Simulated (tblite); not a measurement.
# C3H11NSi3: the cost of one run

Computed with tblite 0.8.0 and PySCF 2.14.0, with density-fitted response routines of our own, on a single molecule in the gas phase. Atoms are numbered from 0 throughout.

**1. The molecule as given**

18 atoms, charge 0, multiplicity 1; geometry from: force field or distance geometry start.

Bonds of the start (Å): C0–C1 1.35, C1–Si2 1.82, Si2–C3 1.90, C3–Si4 1.91, Si4–N5 1.70, N5–Si6 1.71, Si6–C3 1.91, C0–H7 1.08, C0–H8 1.09, C1–H9 1.08, Si2–H10 1.48, Si2–H11 1.49, C3–H12 1.10, Si4–H13 1.47, Si4–H14 1.48, N5–H15 1.03, Si6–H16 1.47, Si6–H17 1.48.

**2. Optimising the geometry with GFN2-xTB**

Job settings and geometry (Å):

```
{"job": {"kind": "relax", "xc": "GFN2-xTB", "basis": "xTB"}, "charge": 0, "multiplicity": 1}
C      3.031600    -0.462700     0.181300
C      2.256500    -0.617600    -0.917200
Si     0.736800     0.298700    -1.312500
C     -0.353600     0.618000     0.211700
Si    -2.121000     1.279800    -0.052600
N     -2.625400     0.247000     1.200500
Si    -1.339500    -0.849600     0.938800
H      3.923600    -1.056800     0.327100
H      2.800500     0.264100     0.958200
H      2.537400    -1.360600    -1.649000
H      1.106400     1.603700    -1.912100
H     -0.017600    -0.460100    -2.347500
H      0.170000     1.176000     1.005400
H     -2.296800     2.681700     0.366200
H     -2.757400     0.887400    -1.331700
H     -2.465900     0.720900     2.100300
H     -1.746800    -1.882600    -0.030900
H     -0.847500    -1.327600     2.252300
```

Command:

```sh
OMP_NUM_THREADS=1 python probes_run.py task.json out
```

One launch serves the whole session: the jobs run in the order shown.

Q: Estimate the wall time of this first job on 1 thread of Arm Neoverse N1, shared host.

About 2.3 s.
